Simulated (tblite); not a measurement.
**GFN1-xTB (ALPB dmf) run of C2H8Ge2 (SMILES C=[CH][GeH2][GeH3])**

Aim: the vertical electron affinity of C2H8Ge2 at GFN1-xTB (ALPB dmf), from 2 runs. Input form: a Python script.

The calculation is run with tblite 0.8.0.

4 further runs of the same task are left out: 4 set aside as unsound or not needed.

**1. Starting point**

The species is C2H8Ge2 (12 atoms), meant as a singlet with charge 0. As SMILES, `C=[CH][GeH2][GeH3]`. Geometry: a GFN2-xTB relaxation, a rough one for these elements and not checked as a minimum. This is one conformer, not always the lowest.

Bond lengths: C1–C2 1.323 Å, C2–Ge3 1.953 Å, Ge3–Ge4 2.378 Å, C1–H5 1.082 Å, C1–H6 1.080 Å, C2–H7 1.082 Å, Ge3–H8 1.511 Å, Ge3–H9 1.511 Å, Ge4–H10 1.500 Å, Ge4–H11 1.501 Å, Ge4–H12 1.498 Å. Some angles: C1–C2–Ge3 122.9°, C2–Ge3–Ge4 112.3°, C1–C2–H7 119.4°, Ge3–C2–H7 117.7°, C2–C1–H5 121.1°, C2–C1–H6 123.0°, C2–Ge3–H8 108.5°, C2–Ge3–H9 108.3°, Ge4–Ge3–H8 112.2°, Ge4–Ge3–H9 111.9°.

**2. Energy and forces at GFN1-xTB (ALPB dmf)**

molecule.sdf

```

     RDKit          3D

 12 11  0  0  0  0  0  0  0  0999 V2000
   -1.0859    1.6943   -0.2192 C   0  0  0  0  0  0  0  0  0  0  0  0
   -0.7613    1.1331    0.9337 C   0  0  0  0  0  0  0  0  0  0  0  0
    0.3092   -0.4952    1.0567 Ge  0  0  0  0  0  4  0  0  0  0  0  0
    0.8881   -1.3574   -1.0821 Ge  0  0  0  0  0  4  0  0  0  0  0  0
   -0.7712    1.2617   -1.1602 H   0  0  0  0  0  0  0  0  0  0  0  0
   -1.6738    2.5975   -0.2893 H   0  0  0  0  0  0  0  0  0  0  0  0
   -1.0910    1.5894    1.8583 H   0  0  0  0  0  0  0  0  0  0  0  0
   -0.4441   -1.5032    1.8931 H   0  0  0  0  0  0  0  0  0  0  0  0
    1.5311   -0.1985    1.8947 H   0  0  0  0  0  0  0  0  0  0  0  0
    1.8106   -0.4656   -1.8599 H   0  0  0  0  0  0  0  0  0  0  0  0
   -0.2922   -1.5713   -1.9840 H   0  0  0  0  0  0  0  0  0  0  0  0
    1.5803   -2.6848   -1.0418 H   0  0  0  0  0  0  0  0  0  0  0  0
  2  1  2  0
  3  2  1  0
  4  3  1  0
  5  1  1  0
  6  1  1  0
  7  2  1  0
  8  3  1  0
  9  3  1  0
 10  4  1  0
 11  4  1  0
 12  4  1  0
M  END
$$$$
```

script.py

```python
"""GFN1-xTB energy and gradient"""
import json
import numpy as np
from tblite.interface import Calculator
from rdkit import Chem

mol = Chem.MolFromMolFile("molecule.sdf", removeHs=False, sanitize=False)
symbols = [a.GetSymbol() for a in mol.GetAtoms()]
numbers = np.array([a.GetAtomicNum() for a in mol.GetAtoms()])
positions = mol.GetConformer().GetPositions() / 0.529177210903

calculator = Calculator("GFN1-xTB", numbers, positions, charge=0, uhf=0)
calculator.add("alpb-solvation", "dmf")
res = calculator.singlepoint()

print(f"Energy: {res.get('energy') * 627.5095:.8f} kcal/mol")
eps = np.atleast_2d(res.get("orbital-energies")) * 27.211386
occ = np.atleast_2d(res.get("orbital-occupations"))
filled = occ.sum(axis=0) if eps.shape[0] == 1 else occ[0]
homo = np.nonzero(filled > 0.5)[0].max()
print("  MO   occupation   energy/eV")
for i in range(max(0, homo - 4), min(eps.shape[1], homo + 5)):
    print(f"{i + 1:4d} {filled[i]:10.4f} {eps[0, i]:12.4f}")
mu = res.get("dipole") * 2.541746
print(f"|mu|: {np.linalg.norm(mu):.4f} D, components " + " ".join(f"{c:.4f}" for c in mu))
q = res.get("charges")
g = res.get("gradient")
print("atom     charge      dE/dx        dE/dy        dE/dz   (Eh/bohr)")
for i, s in enumerate(symbols):
    print(f"{s:<2}{i + 1:<3} {q[i]:9.4f} {g[i, 0]:12.7f} {g[i, 1]:12.7f} {g[i, 2]:12.7f}")
print(f"gradient norm {np.linalg.norm(g):.6f} Eh/bohr")
out = {k: np.asarray(res.get(k)).tolist() for k in ("energy", "gradient", "charges", "dipole", "orbital-energies", "orbital-occupations")}
out.update(symbols=symbols, positions=(positions * 0.529177210903).tolist())
json.dump(out, open("results.json", "w"))
```

Started as:

```sh
$ python script.py
```

Log:

```text
------------------------------------------------------------
  cycle        total energy    energy error   density error
------------------------------------------------------------
      1     -11.61647458611  -1.1758031E+01   4.5761479E-01
      2     -11.76619360612  -1.4971902E-01   2.5794059E-01
      3     -11.75656110019   9.6325059E-03   1.7472888E-01
      4     -11.81756586711  -6.1004767E-02   5.2657762E-02
      5     -11.84098812227  -2.3422255E-02   2.0612512E-02
      6     -11.84384636091  -2.8582386E-03   5.1305206E-03
      7     -11.84384793993  -1.5790226E-06   1.9517108E-03
      8     -11.84385567020  -7.7302724E-06   3.3743003E-04
      9     -11.84385580710  -1.3689472E-07   1.3194482E-04
     10     -11.84385583797  -3.0877604E-08   1.2653327E-05
------------------------------------------------------------

 total:                                   0.005 sec
Energy: -7432.13205496 kcal/mol
  MO   occupation   energy/eV
   8     2.0000     -13.2453
   9     2.0000     -13.2382
  10     2.0000     -12.7489
  11     2.0000     -12.5797
  12     2.0000     -11.8921
  13     0.0000      -7.5698
  14     0.0000      -7.2590
  15     0.0000      -6.9412
  16     0.0000      -6.4170
|mu|: 1.7514 D, components -0.9366 1.4609 0.2367
atom     charge      dE/dx        dE/dy        dE/dz   (Eh/bohr)
C 1     -0.0184    0.0027066   -0.0040494    0.0062199
C 2     -0.0802   -0.0050706    0.0078944   -0.0079094
Ge3      0.0626   -0.0018864    0.0026383    0.0048321
Ge4      0.0173    0.0013233   -0.0016810   -0.0076387
H 5      0.0434   -0.0003869    0.0002383    0.0046837
H 6      0.0516    0.0014395   -0.0022155    0.0002276
H 7      0.0562    0.0017766   -0.0026064   -0.0024363
H 8     -0.0279   -0.0013722   -0.0008981    0.0011517
H 9     -0.0277    0.0014199    0.0011012    0.0011227
H 10    -0.0245    0.0001837   -0.0002620   -0.0003271
H 11    -0.0251    0.0000424   -0.0002606   -0.0004112
H 12    -0.0274   -0.0001759    0.0001009    0.0004849
gradient norm 0.019081 Eh/bohr
```

Wall time 0.16 s (1 thread of Arm Neoverse V2, shared host).

**3. The doublet anion**

molecule.sdf is that of step 2.

job.py

```python
# GFN1-xTB energy and gradient
import json
import numpy as np
from tblite.interface import Calculator
from rdkit import Chem

mol = Chem.MolFromMolFile("molecule.sdf", removeHs=False, sanitize=False)
symbols = [a.GetSymbol() for a in mol.GetAtoms()]
numbers = np.array([a.GetAtomicNum() for a in mol.GetAtoms()])
positions = mol.GetConformer().GetPositions() / 0.5291772

calculator = Calculator("GFN1-xTB", numbers, positions, charge=-1, uhf=1)
calculator.add("alpb-solvation", "dmf")
result = calculator.singlepoint()

print(f"E(total): {result.get('energy') * 27.211386:.8f} eV")
eps = np.atleast_2d(result.get("orbital-energies")) * 27.211386
occ = np.atleast_2d(result.get("orbital-occupations"))
filled = occ.sum(axis=0) if eps.shape[0] == 1 else occ[0]
homo = np.nonzero(filled > 0.5)[0].max()
print(f"HOMO {eps[0, homo]:.4f} eV")
if homo + 1 < eps.shape[1]:
    print(f"LUMO {eps[0, homo + 1]:.4f} eV, gap {eps[0, homo + 1] - eps[0, homo]:.4f} eV")
mu = result.get("dipole") * 2.541746
print(f"dipole: {np.linalg.norm(mu):.4f} D, components " + " ".join(f"{c:.4f}" for c in mu))
q = result.get("charges")
g = result.get("gradient")
print("atom     charge      dE/dx        dE/dy        dE/dz   (Eh/bohr)")
for i, s in enumerate(symbols):
    print(f"{s:<2}{i + 1:<3} {q[i]:9.4f} {g[i, 0]:12.7f} {g[i, 1]:12.7f} {g[i, 2]:12.7f}")
print(f"gradient norm {np.linalg.norm(g):.6f} Eh/bohr")
out = {k: np.asarray(result.get(k)).tolist() for k in ("energy", "gradient", "charges", "dipole", "orbital-energies", "orbital-occupations")}
out.update(symbols=symbols, positions=(positions * 0.529177210903).tolist())
json.dump(out, open("results.json", "w"))
```

Started as:

```sh
$ python job.py
```

Log:

```text
------------------------------------------------------------
  cycle        total energy    energy error   density error
------------------------------------------------------------
      1     -11.66253683516  -1.1804093E+01   5.6378040E-01
      2     -11.54550849495   1.1702834E-01   3.8372226E-01
      3     -11.83193694202  -2.8642845E-01   3.0727951E-01
      4     -12.04187911583  -2.0994217E-01   9.5317339E-02
      5     -12.05333375379  -1.1454638E-02   6.9552637E-02
      6     -12.05829959244  -4.9658386E-03   6.6123347E-02
      7     -12.06992438024  -1.1624788E-02   4.6172035E-02
      8     -12.07901319268  -9.0888124E-03   1.2587505E-02
      9     -12.07928580896  -2.7261629E-04   1.0104448E-02
     10     -12.07960180761  -3.1599865E-04   6.2838329E-03
     11     -12.07978768093  -1.8587331E-04   1.0382370E-03
     12     -12.07979135202  -3.6710932E-06   5.3985349E-04
     13     -12.07979261105  -1.2590301E-06   2.1066772E-04
     14     -12.07979282824  -2.1719273E-07   3.2026436E-05
     15     -12.07979283222  -3.9740780E-09   1.2210908E-05
------------------------------------------------------------

 total:                                   0.007 sec
E(total): -328.70790556 eV
HOMO -5.3135 eV
LUMO -5.1120 eV, gap 0.2015 eV
dipole: 1.7378 D, components -1.1093 1.2608 -0.4469
atom     charge      dE/dx        dE/dy        dE/dz   (Eh/bohr)
C 1     -0.1872    0.0223438   -0.0382397    0.0626249
C 2     -0.1330   -0.0217863    0.0453852   -0.0588562
Ge3     -0.1103    0.0015719   -0.0099228   -0.0042284
Ge4     -0.2119   -0.0079901    0.0083590   -0.0088785
H 5     -0.0074    0.0000896    0.0007705    0.0059889
H 6     -0.0152    0.0013096   -0.0036674   -0.0000585
H 7     -0.0050    0.0001616   -0.0026343   -0.0036276
H 8     -0.0770   -0.0048752    0.0010182    0.0036045
H 9     -0.0756    0.0022871    0.0051931    0.0039837
H 10    -0.0570    0.0045476    0.0008757   -0.0015196
H 11    -0.0584   -0.0018416   -0.0030200   -0.0001163
H 12    -0.0619    0.0041820   -0.0041174    0.0010831
gradient norm 0.111547 Eh/bohr
```

It took 0.16 s on 1 thread of Arm Neoverse V2, shared host.

**4. Outcome**

Level: GFN1-xTB (ALPB dmf).

| quantity | value |
| --- | --- |
| singlet C2H8Ge2: total energy | -11.84386 Eh |
| singlet C2H8Ge2: dipole moment | 1.75 D |
| singlet C2H8Ge2: HOMO energy | -11.89 eV |
| singlet C2H8Ge2: LUMO energy | -7.57 eV |
| singlet C2H8Ge2: HOMO–LUMO gap | 4.32 eV |
| singlet C2H8Ge2: largest force on an atom | 0.631 eV/Å |
| doublet anion: total energy | -12.07979 Eh |
| doublet anion: HOMO energy (as the program lists it) | -5.31 eV |
| doublet anion: LUMO energy (as the program lists it) | -5.11 eV |
| doublet anion: largest force on an atom | 3.983 eV/Å |
| vertical electron affinity (to the doublet anion) | 6.420 eV |

What this shows: At fixed nuclei the extra electron is bound by 6.42 eV (619 kJ/mol). The largest force (singlet C2H8Ge2) is 0.63 eV/Å: the shape isn't a stationary point for this species at this level. A minimal valence basis can't be trusted even for the sign of an electron affinity. xTB total energies overstate such differences by several eV unless an empirical shift is taken off; none is applied here. Mulliken charges (singlet C2H8Ge2) run from -0.08 on C2 to +0.06 on Ge3. Mulliken charges (doublet anion) run from -0.21 on Ge4 to -0.00 on H7.
